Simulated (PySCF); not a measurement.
**NaSnCl₃, a complex of two parts: interaction energy and NMR shifts**

Aim: the interaction energy and NMR shifts of `[Cl][Sn][Cl]` with `[Na][Cl]`.

Programs: PySCF 2.14.0. All values are calculated, for the isolated system unless a continuum is named. Atoms count from 0, parts from 1.

## 1. Starting point

5 atoms, charge 0, multiplicity 1; geometry: GFN1-xTB. Parts: 1 = atoms 0–2, `[Cl][Sn][Cl]`, charge 0; 2 = atoms 3–4, `[Na][Cl]`, charge 0.

## 2. Optimising the geometry at PBE0-D3(BJ)/def2-SVPD

Job settings and geometry (Å):

```
{"job": {"xc": "PBE0", "basis": "def2-SVPD", "d3": "d3bj", "grid": 2, "kind": "geom", "shake": 0.01}, "charge": 0, "multiplicity": 1, "parts": [{"atoms": "0-2", "charge": 0, "multiplicity": 1}, {"atoms": "3-4", "charge": 0, "multiplicity": 1}]}
Cl     1.006659     0.378400     0.669270
Sn    -0.685829     0.875733    -1.104827
Cl    -1.622726     2.684299     0.306030
Na     0.951923     2.929692     0.413269
Cl     0.892411     2.508387    -2.098323
```

Launch:

```sh
$ OMP_NUM_THREADS=1 python cluster_run.py task.json out
```

The driver reads the jobs from task.json and runs them one after another.

What it wrote:

```text
step   0  E = -1756.43913856  max force = 0.018672
step   1  E = -1756.44249001  max force = 0.004166
step   2  E = -1756.44087217  max force = 0.009494
step   3  E = -1756.44285926  max force = 0.001619
step   4  E = -1756.44296379  max force = 0.001380
step   5  E = -1756.44223359  max force = 0.004429
step   6  E = -1756.44281066  max force = 0.002677
step   7  E = -1756.44296822  max force = 0.001379
step   8  E = -1756.44301014  max force = 0.001074
step   9  E = -1756.44302848  max force = 0.000718
step  10  E = -1756.44304458  max force = 0.000267
step  11  E = -1756.44304730  max force = 0.000147
optimisation converged
```

It took 4.6 min on 1 thread of Intel Xeon at 2.50GHz, shared host; peak memory 0.57 GiB.

Step by step: (the energy doesn't fall at every step)

| step | energy from step 0 (eV) | largest force component (eV/Å) |
| --- | --- | --- |
| 0 | 0.0000 | 0.9602 |
| 1 | -0.0912 | 0.2142 |
| 2 | -0.0472 | 0.4882 |
| 3 | -0.1012 | 0.0833 |
| 4 | -0.1041 | 0.0710 |
| 5 | -0.0842 | 0.2277 |
| 6 | -0.0999 | 0.1377 |
| 7 | -0.1042 | 0.0709 |
| 8 | -0.1054 | 0.0552 |
| 9 | -0.1059 | 0.0369 |
| 10 | -0.1063 | 0.0137 |
| 11 | -0.1064 | 0.0076 |

Close pairs (by a distance rule), those that changed most:

| bond | before (Å) | after (Å) | change (Å) |
| --- | --- | --- | --- |
| Sn1–Na3 | 3.034 | 3.242 | +0.208 |
| Na3–Cl4 | 2.547 | 2.665 | +0.118 |
| Cl0–Na3 | 2.565 | 2.672 | +0.107 |
| Cl2–Na3 | 2.589 | 2.667 | +0.079 |
| Sn1–Cl2 | 2.478 | 2.538 | +0.060 |
| Sn1–Cl4 | 2.479 | 2.537 | +0.058 |
| Cl0–Sn1 | 2.502 | 2.537 | +0.035 |

The end geometry stands in the next job.

| at the end point | value |
| --- | --- |
| point group (found at 0.08 Å tolerance) | C3v |
| rotational constants (GHz, main isotopes) | 1.164, 1.055, 1.052 |
| dipole moment (D) | 2.76 |

Contacts at the end point (a selection, picked against the atoms' radii; other short pairs can be missing):

| atoms | distance (Å) | kind (by distance and angle) | angle (°) |
| --- | --- | --- | --- |
| Sn1···Cl4 | 2.54 | bonding distance | – |
| Cl2···Na3 | 2.67 | bonding distance | – |
| Cl0···Na3 | 2.67 | bonding distance | – |

Against the parts relaxed at this level the binding energy is -52.26 kcal/mol, without counterpoise.

## 3. Counterpoise and decomposition: 2.54 Å

Job settings and geometry (Å):

```
{"job": {"kind": "inter", "xc": "PBE0", "basis": "def2-SVPD", "disp": "d3bj"}, "charge": 0, "multiplicity": 1, "parts": [{"atoms": "0-2", "charge": 0, "multiplicity": 1}, {"atoms": "3-4", "charge": 0, "multiplicity": 1}]}
Cl     0.982931     0.365322     0.685467
Sn    -0.732340     0.811264    -1.130120
Cl    -1.628796     2.706205     0.300936
Na     1.013981     3.027788     0.465940
Cl     0.906024     2.465850    -2.136872
```

Level: PBE0-D3(BJ)/def2-SVPD interaction energy, counterpoise and uncorrected, gas phase.

What it wrote:

```text
part 1, own basis, geometry of the cluster
coarse grid: 20664 points
cycle   1  E = -1131.6883270662  dE = -2.041e+01  |g| = 2.971e+00  |ddm| = 8.432e+00
cycle   2  E = -1099.0400375762  dE =  3.265e+01  |g| = 9.854e+00  |ddm| = 1.198e+01
cycle   3  E = -1133.7993161340  dE = -3.476e+01  |g| = 1.115e+00  |ddm| = 9.599e+00
cycle   4  E = -1134.0592497624  dE = -2.599e-01  |g| = 7.431e-01  |ddm| = 2.328e+00
cycle   5  E = -1134.2280341391  dE = -1.688e-01  |g| = 7.269e-02  |ddm| = 9.659e-01
cycle   6  E = -1134.2301133110  dE = -2.079e-03  |g| = 3.163e-02  |ddm| = 1.736e-01
cycle   7  E = -1134.2304315404  dE = -3.182e-04  |g| = 5.068e-03  |ddm| = 3.653e-02
cycle   8  E = -1134.2304425365  dE = -1.100e-05  |g| = 1.029e-03  |ddm| = 9.490e-03
cycle   9  E = -1134.2304427549  dE = -2.184e-07  |g| = 7.720e-04  |ddm| = 2.461e-03
final grid: 37536 points
cycle  10  E = -1134.2305782860  dE =  1.565e-07  |g| = 1.096e-03  |ddm| = 2.563e-03
cycle  11  E = -1134.2305778146  dE =  4.714e-07  |g| = 1.608e-03  |ddm| = 3.614e-03
cycle  12  E = -1134.2305786987  dE = -8.841e-07  |g| = 3.747e-05  |ddm| = 2.154e-03
cycle  13  E = -1134.2305786991  dE = -4.145e-10  |g| = 5.376e-06  |ddm| = 4.801e-05
converged SCF energy = -1134.2305786991

part 2, own basis, geometry of the cluster
coarse grid: 3248 points
cycle   1  E = -622.0072444889  dE = -1.430e-01  |g| = 3.430e-01  |ddm| = 8.672e-01
cycle   2  E = -621.9683595342  dE =  3.888e-02  |g| = 5.035e-01  |ddm| = 1.204e+00
cycle   3  E = -622.0533181399  dE = -8.496e-02  |g| = 9.327e-03  |ddm| = 6.799e-01
cycle   4  E = -622.0533559200  dE = -3.778e-05  |g| = 6.046e-03  |ddm| = 2.649e-02
cycle   5  E = -622.0533674021  dE = -1.148e-05  |g| = 1.363e-03  |ddm| = 5.633e-03
cycle   6  E = -622.0533679899  dE = -5.878e-07  |g| = 3.420e-05  |ddm| = 2.231e-03
final grid: 23064 points
cycle   7  E = -622.1087843230  dE = -2.750e-06  |g| = 1.270e-03  |ddm| = 5.396e-03
cycle   8  E = -622.1087842037  dE =  1.194e-07  |g| = 1.455e-03  |ddm| = 3.482e-03
cycle   9  E = -622.1087848355  dE = -6.318e-07  |g| = 4.628e-05  |ddm| = 1.824e-03
cycle  10  E = -622.1087848360  dE = -5.800e-10  |g| = 1.845e-05  |ddm| = 5.443e-05
converged SCF energy = -622.1087848360

part 1, own basis, relaxed alone
coarse grid: 20664 points
cycle   1  E = -1132.0634047413  dE = -2.072e+01  |g| = 2.865e+00  |ddm| = 8.448e+00
cycle   2  E = -1126.9104521902  dE =  5.153e+00  |g| = 5.894e+00  |ddm| = 9.889e+00
cycle   3  E = -1134.0410077529  dE = -7.131e+00  |g| = 7.804e-01  |ddm| = 6.499e+00
cycle   4  E = -1134.1982296703  dE = -1.572e-01  |g| = 3.867e-01  |ddm| = 1.509e+00
cycle   5  E = -1134.2393200585  dE = -4.109e-02  |g| = 4.382e-02  |ddm| = 5.506e-01
cycle   6  E = -1134.2399904323  dE = -6.704e-04  |g| = 1.575e-02  |ddm| = 1.033e-01
cycle   7  E = -1134.2400791572  dE = -8.872e-05  |g| = 2.946e-03  |ddm| = 2.183e-02
cycle   8  E = -1134.2400827400  dE = -3.583e-06  |g| = 2.835e-04  |ddm| = 5.249e-03
final grid: 37536 points
cycle   9  E = -1134.2400546475  dE = -4.654e-08  |g| = 1.958e-04  |ddm| = 9.975e-04
cycle  10  E = -1134.2400546438  dE =  3.712e-09  |g| = 2.298e-04  |ddm| = 4.920e-04
cycle  11  E = -1134.2400546606  dE = -1.682e-08  |g| = 3.008e-05  |ddm| = 3.069e-04
cycle  12  E = -1134.2400546609  dE = -2.706e-10  |g| = 5.760e-06  |ddm| = 4.059e-05
converged SCF energy = -1134.2400546609

part 2, own basis, relaxed alone
coarse grid: 3248 points
cycle   1  E = -622.0172037329  dE = -1.164e-01  |g| = 3.382e-01  |ddm| = 9.479e-01
cycle   2  E = -621.9985528922  dE =  1.865e-02  |g| = 4.398e-01  |ddm| = 1.082e+00
cycle   3  E = -622.0597591810  dE = -6.121e-02  |g| = 7.990e-03  |ddm| = 5.749e-01
cycle   4  E = -622.0597778557  dE = -1.867e-05  |g| = 5.257e-03  |ddm| = 1.926e-02
cycle   5  E = -622.0597864789  dE = -8.623e-06  |g| = 8.264e-04  |ddm| = 4.686e-03
final grid: 23064 points
cycle   6  E = -622.1157570283  dE = -3.980e-06  |g| = 7.611e-04  |ddm| = 6.859e-03
cycle   7  E = -622.1157570763  dE = -4.799e-08  |g| = 6.996e-04  |ddm| = 1.587e-03
cycle   8  E = -622.1157572277  dE = -1.514e-07  |g| = 6.484e-05  |ddm| = 7.698e-04
cycle   9  E = -622.1157572288  dE = -1.107e-09  |g| = 2.452e-05  |ddm| = 1.147e-04
cycle  10  E = -622.1157572290  dE = -1.868e-10  |g| = 1.234e-06  |ddm| = 3.109e-05
converged SCF energy = -622.1157572290

cluster
final grid: 60600 points
cycle   1  E = -1756.4110443079  dE = -8.233e-02  |g| = 2.580e-01  |ddm| = 1.540e+00
cycle   2  E = -1756.4081119173  dE =  2.932e-03  |g| = 2.884e-01  |ddm| = 7.425e-01
cycle   3  E = -1756.4347495222  dE = -2.664e-02  |g| = 2.057e-02  |ddm| = 3.970e-01
cycle   4  E = -1756.4348597748  dE = -1.103e-04  |g| = 7.033e-03  |ddm| = 3.056e-02
cycle   5  E = -1756.4348768005  dE = -1.703e-05  |g| = 1.825e-03  |ddm| = 1.539e-02
cycle   6  E = -1756.4348779509  dE = -1.150e-06  |g| = 5.187e-04  |ddm| = 3.153e-03
cycle   7  E = -1756.4348780396  dE = -8.867e-08  |g| = 1.228e-04  |ddm| = 8.979e-04
cycle   8  E = -1756.4348780446  dE = -5.010e-09  |g| = 3.884e-05  |ddm| = 2.148e-04
cycle   9  E = -1756.4348780451  dE = -4.848e-10  |g| = 6.255e-06  |ddm| = 5.521e-05
converged SCF energy = -1756.4348780451

part 1 in the basis of the cluster
final grid: 60600 points
cycle   1  E = -1134.2319097616  dE = -1.339e-03  |g| = 2.290e-03  |ddm| = 4.718e-01
cycle   2  E = -1134.2319118526  dE = -2.091e-06  |g| = 7.750e-04  |ddm| = 2.285e-02
cycle   3  E = -1134.2319119273  dE = -7.468e-08  |g| = 5.435e-04  |ddm| = 2.148e-03
cycle   4  E = -1134.2319120211  dE = -9.382e-08  |g| = 1.745e-04  |ddm| = 8.576e-04
cycle   5  E = -1134.2319120306  dE = -9.475e-09  |g| = 2.588e-05  |ddm| = 3.030e-04
cycle   6  E = -1134.2319120308  dE = -2.199e-10  |g| = 3.962e-06  |ddm| = 4.026e-05
converged SCF energy = -1134.2319120308

part 2 in the basis of the cluster
final grid: 60600 points
cycle   1  E = -622.1107487414  dE = -1.958e-03  |g| = 3.405e-03  |ddm| = 3.834e-01
cycle   2  E = -622.1107534981  dE = -4.757e-06  |g| = 7.706e-04  |ddm| = 2.567e-02
cycle   3  E = -622.1107535736  dE = -7.544e-08  |g| = 5.671e-04  |ddm| = 2.762e-03
cycle   4  E = -622.1107536686  dE = -9.502e-08  |g| = 8.256e-05  |ddm| = 8.499e-04
cycle   5  E = -622.1107536708  dE = -2.186e-09  |g| = 1.755e-05  |ddm| = 2.081e-04
cycle   6  E = -622.1107536709  dE = -1.037e-10  |g| = 1.307e-06  |ddm| = 1.815e-05
converged SCF energy = -622.1107536709

Interaction energy (kcal/mol)
  counterpoise      -60.492
  uncorrected       -62.566
  dispersion part    -2.628
  deformation        10.306
  binding           -50.186

Decomposition of the uncorrected value (kcal/mol)
  electrostatic    -102.629
  Pauli             109.311
  orbital           -66.619
  dispersion         -2.628

Charge of each part in the cluster: -0.224 0.224
```

Wall time 34 s (1 thread of Intel Xeon at 2.50GHz, shared host); peak memory 0.55 GiB.

Contacts at this geometry (a selection, picked against the atoms' radii; other short pairs can be missing):

| atoms | distance (Å) | kind (by distance and angle) | angle (°) |
| --- | --- | --- | --- |
| Sn1···Cl4 | 2.54 | bonding distance | – |
| Cl2···Na3 | 2.67 | bonding distance | – |
| Cl0···Na3 | 2.67 | bonding distance | – |

The decomposition goes in steps from the parts' own densities: electrostatics between them unchanged, then the rise on making their orbitals orthogonal (called Pauli here; it holds the exchange-correlation between the parts too, so it can be small or negative at long range), then orbital relaxation, then the dispersion term. Charges of the parts share the cluster's density out in proportion to the parts' own densities.

The SCF energies in the log hold no dispersion term; the tabulated energies do.

The parts:

| part | SMILES | deformation (kcal/mol) | HOMO alone (eV) | charge in the cluster (e) |
| --- | --- | --- | --- | --- |
| 1 | [Cl][Sn][Cl] | 5.93 | -8.23 | -0.224 |
| 2 | [Na][Cl] | 4.38 | -6.50 | 0.224 |

## 4. Nuclear shieldings: PBE0/def2-SVP+pcSseg-1, 2.54 Å

Job settings and geometry (Å):

```
{"job": {"kind": "nmr", "xc": "PBE0", "basis": {"default": "pcSseg-1", "Sn": "def2-SVP"}, "pop": false}, "charge": 0, "multiplicity": 1, "parts": [{"atoms": "0-2", "charge": 0, "multiplicity": 1}, {"atoms": "3-4", "charge": 0, "multiplicity": 1}]}
Cl     0.982931     0.365322     0.685467
Sn    -0.732340     0.811264    -1.130120
Cl    -1.628796     2.706205     0.300936
Na     1.013981     3.027788     0.465940
Cl     0.906024     2.465850    -2.136872
```

With the program's defaults for keys left out, this is: GIAO PBE0/pcSseg-1 Sn:def2-SVP NMR shielding, scalar relativity only through core potentials, gas phase.

What it wrote:

```text
coarse grid: 33088 points
cycle   1  E = -1754.8112701808  dE = -2.064e+01  |g| = 2.795e+00  |ddm| = 7.515e+00
cycle   2  E = -1737.7378593671  dE =  1.707e+01  |g| = 6.631e+00  |ddm| = 9.207e+00
cycle   3  E = -1756.7578147242  dE = -1.902e+01  |g| = 5.407e-01  |ddm| = 7.239e+00
cycle   4  E = -1756.7820404556  dE = -2.423e-02  |g| = 4.465e-01  |ddm| = 1.128e+00
cycle   5  E = -1756.8334312853  dE = -5.139e-02  |g| = 4.019e-02  |ddm| = 4.616e-01
cycle   6  E = -1756.8338217005  dE = -3.904e-04  |g| = 1.570e-02  |ddm| = 6.221e-02
cycle   7  E = -1756.8338793921  dE = -5.769e-05  |g| = 3.509e-03  |ddm| = 2.154e-02
cycle   8  E = -1756.8338832035  dE = -3.811e-06  |g| = 4.164e-04  |ddm| = 4.633e-03
final grid: 60600 points
cycle   9  E = -1756.8339901930  dE = -4.350e-08  |g| = 3.813e-04  |ddm| = 1.018e-03
cycle  10  E = -1756.8339901863  dE =  6.740e-09  |g| = 3.987e-04  |ddm| = 7.960e-04
cycle  11  E = -1756.8339902275  dE = -4.123e-08  |g| = 4.490e-05  |ddm| = 4.758e-04
cycle  12  E = -1756.8339902280  dE = -4.538e-10  |g| = 2.645e-06  |ddm| = 5.462e-05
converged SCF energy = -1756.8339902280

GIAO shielding tensors (ppm)
atom      isotropic    diamagn.    paramagn.     s11        s22        s33       span
  0 Cl     769.996    1147.809    -377.813    614.224    675.294   1020.469    406.245
  1 Sn         nan         nan         nan        nan        nan        nan        nan
  2 Cl     769.590    1148.061    -378.471    612.874    674.486   1021.409    408.535
  3 Na     570.565     627.352     -56.787    569.531    569.872    572.293      2.762
  4 Cl     769.303    1148.107    -378.804    613.309    674.168   1020.431    407.123

== part 1 alone, relaxed ==
coarse grid: 20664 points
cycle   1  E = -1132.3974888347  dE = -2.057e+01  |g| = 2.786e+00  |ddm| = 7.073e+00
cycle   2  E = -1131.4763410549  dE =  9.211e-01  |g| = 3.662e+00  |ddm| = 8.979e+00
cycle   3  E = -1134.4228563764  dE = -2.947e+00  |g| = 3.454e-01  |ddm| = 6.509e+00
cycle   4  E = -1134.4597488267  dE = -3.689e-02  |g| = 2.005e-01  |ddm| = 8.805e-01
cycle   5  E = -1134.4724296923  dE = -1.268e-02  |g| = 2.886e-02  |ddm| = 2.337e-01
cycle   6  E = -1134.4725352157  dE = -1.055e-04  |g| = 5.041e-03  |ddm| = 3.447e-02
cycle   7  E = -1134.4725413060  dE = -6.090e-06  |g| = 1.705e-03  |ddm| = 6.649e-03
final grid: 37536 points
cycle   8  E = -1134.4725716857  dE = -5.936e-08  |g| = 1.796e-03  |ddm| = 4.489e-03
cycle   9  E = -1134.4725712615  dE =  4.242e-07  |g| = 2.182e-03  |ddm| = 4.487e-03
cycle  10  E = -1134.4725725781  dE = -1.317e-06  |g| = 2.400e-04  |ddm| = 2.629e-03
cycle  11  E = -1134.4725725950  dE = -1.699e-08  |g| = 1.578e-05  |ddm| = 2.815e-04
cycle  12  E = -1134.4725725951  dE = -7.958e-11  |g| = 2.377e-06  |ddm| = 2.619e-05
converged SCF energy = -1134.4725725951

GIAO shielding tensors (ppm)
atom      isotropic    diamagn.    paramagn.     s11        s22        s33       span
  0 Cl     461.589    1147.698    -686.109   -162.174    696.663    850.278   1012.452
  1 Sn         nan         nan         nan        nan        nan        nan        nan
  2 Cl     459.500    1147.698    -688.198   -165.815    693.137    851.177   1016.992

== part 2 alone, relaxed ==
coarse grid: 3248 points
cycle   1  E = -622.2253423534  dE = -9.703e-02  |g| = 3.614e-01  |ddm| = 8.345e-01
cycle   2  E = -622.2091143906  dE =  1.623e-02  |g| = 4.736e-01  |ddm| = 1.138e+00
cycle   3  E = -622.2714220980  dE = -6.231e-02  |g| = 1.395e-02  |ddm| = 5.951e-01
cycle   4  E = -622.2714555512  dE = -3.345e-05  |g| = 3.438e-03  |ddm| = 1.688e-02
cycle   5  E = -622.2714584906  dE = -2.939e-06  |g| = 1.151e-03  |ddm| = 3.942e-03
final grid: 23064 points
cycle   6  E = -622.2828165809  dE = -1.043e-05  |g| = 3.456e-03  |ddm| = 6.248e-03
cycle   7  E = -622.2828170040  dE = -4.231e-07  |g| = 2.340e-03  |ddm| = 3.317e-03
cycle   8  E = -622.2828177511  dE = -7.471e-07  |g| = 2.788e-04  |ddm| = 2.004e-03
cycle   9  E = -622.2828177721  dE = -2.100e-08  |g| = 7.546e-05  |ddm| = 4.089e-04
cycle  10  E = -622.2828177730  dE = -8.819e-10  |g| = 2.240e-06  |ddm| = 5.974e-05
converged SCF energy = -622.2828177730

GIAO shielding tensors (ppm)
atom      isotropic    diamagn.    paramagn.     s11        s22        s33       span
  0 Na     568.945     628.066     -59.121    537.780    537.781    631.275     93.495
  1 Cl    1131.119    1148.466     -17.347   1121.172   1121.173   1151.014     29.843
```

Run time: 29 s. Hardware: 1 thread of Intel Xeon at 2.50GHz, shared host; peak memory 0.64 GiB.

No reference compound was run at this level, so shieldings alone are listed. Atoms listed in one row are averaged.

| atoms | environment | σ (ppm) |
| --- | --- | --- |
| Cl0, Cl2, Cl4 | chlorine bonded to Na, Sn | 770 |
| Na3 |  | 571 |

Atoms past Kr carry core potentials, so their printed shieldings have no meaning and are left out of the table.

## 5. Counterpoise and decomposition: 2.66 Å

Job settings and geometry (Å):

```
{"job": {"kind": "inter", "xc": "PBE0", "basis": "def2-SVPD", "disp": "d3bj"}, "charge": 0, "multiplicity": 1, "parts": [{"atoms": "0-2", "charge": 0, "multiplicity": 1}, {"atoms": "3-4", "charge": 0, "multiplicity": 1}]}
Cl     0.982931     0.365322     0.685467
Sn    -0.732340     0.811264    -1.130120
Cl    -1.628796     2.706205     0.300936
Na     1.095899     3.110517     0.415602
Cl     0.987942     2.548579    -2.187210
```

Method: PBE0-D3(BJ)/def2-SVPD interaction energy, counterpoise and uncorrected, gas phase.

What it wrote:

```text
part 1, own basis, geometry of the cluster: E = -1134.2305786991 (as before)

part 2, own basis, geometry of the cluster: E = -622.1087848360 (as before)

part 1, own basis, relaxed alone: E = -1134.2400546609 (as before)

part 2, own basis, relaxed alone: E = -622.1157572290 (as before)

cluster
final grid: 60600 points
cycle   1  E = -1756.4136323401  dE = -6.806e-02  |g| = 2.305e-01  |ddm| = 1.369e+00
cycle   2  E = -1756.4107358492  dE =  2.896e-03  |g| = 2.609e-01  |ddm| = 6.620e-01
cycle   3  E = -1756.4327584858  dE = -2.202e-02  |g| = 1.887e-02  |ddm| = 3.555e-01
cycle   4  E = -1756.4328532172  dE = -9.473e-05  |g| = 6.346e-03  |ddm| = 2.731e-02
cycle   5  E = -1756.4328672380  dE = -1.402e-05  |g| = 1.844e-03  |ddm| = 1.388e-02
cycle   6  E = -1756.4328684024  dE = -1.164e-06  |g| = 5.121e-04  |ddm| = 3.075e-03
cycle   7  E = -1756.4328684926  dE = -9.022e-08  |g| = 1.226e-04  |ddm| = 8.846e-04
cycle   8  E = -1756.4328684978  dE = -5.133e-09  |g| = 3.793e-05  |ddm| = 2.174e-04
cycle   9  E = -1756.4328684982  dE = -4.748e-10  |g| = 5.715e-06  |ddm| = 5.405e-05
converged SCF energy = -1756.4328684982

part 1 in the basis of the cluster
final grid: 60600 points
cycle   1  E = -1134.2318195274  dE = -1.250e-03  |g| = 2.148e-03  |ddm| = 4.371e-01
cycle   2  E = -1134.2318214598  dE = -1.932e-06  |g| = 7.155e-04  |ddm| = 2.131e-02
cycle   3  E = -1134.2318215150  dE = -5.526e-08  |g| = 5.303e-04  |ddm| = 2.025e-03
cycle   4  E = -1134.2318216054  dE = -9.036e-08  |g| = 1.605e-04  |ddm| = 8.242e-04
cycle   5  E = -1134.2318216133  dE = -7.963e-09  |g| = 2.361e-05  |ddm| = 2.787e-04
cycle   6  E = -1134.2318216135  dE = -1.803e-10  |g| = 3.703e-06  |ddm| = 3.706e-05
converged SCF energy = -1134.2318216135

part 2 in the basis of the cluster
final grid: 60600 points
cycle   1  E = -622.1105522760  dE = -1.762e-03  |g| = 3.017e-03  |ddm| = 3.559e-01
cycle   2  E = -622.1105562365  dE = -3.961e-06  |g| = 7.545e-04  |ddm| = 2.382e-02
cycle   3  E = -622.1105563029  dE = -6.632e-08  |g| = 5.727e-04  |ddm| = 2.643e-03
cycle   4  E = -622.1105564008  dE = -9.789e-08  |g| = 6.328e-05  |ddm| = 8.253e-04
cycle   5  E = -622.1105564021  dE = -1.350e-09  |g| = 1.102e-05  |ddm| = 1.780e-04
cycle   6  E = -622.1105564021  dE = -3.888e-11  |g| = 1.324e-06  |ddm| = 1.204e-05
converged SCF energy = -622.1105564021

Interaction energy (kcal/mol)
  counterpoise      -59.395
  uncorrected       -61.290
  dispersion part    -2.612
  deformation        10.306
  binding           -49.089

Decomposition of the uncorrected value (kcal/mol)
  electrostatic     -81.669
  Pauli              77.773
  orbital           -54.782
  dispersion         -2.612

Charge of each part in the cluster: -0.203 0.203
```

Wall time 22 s (1 thread of Intel Xeon at 2.50GHz, shared host); peak memory 0.55 GiB.

In short: -59.40 kcal/mol with counterpoise, basis-set superposition error 1.89.

(Continued in part 2 of 4.)
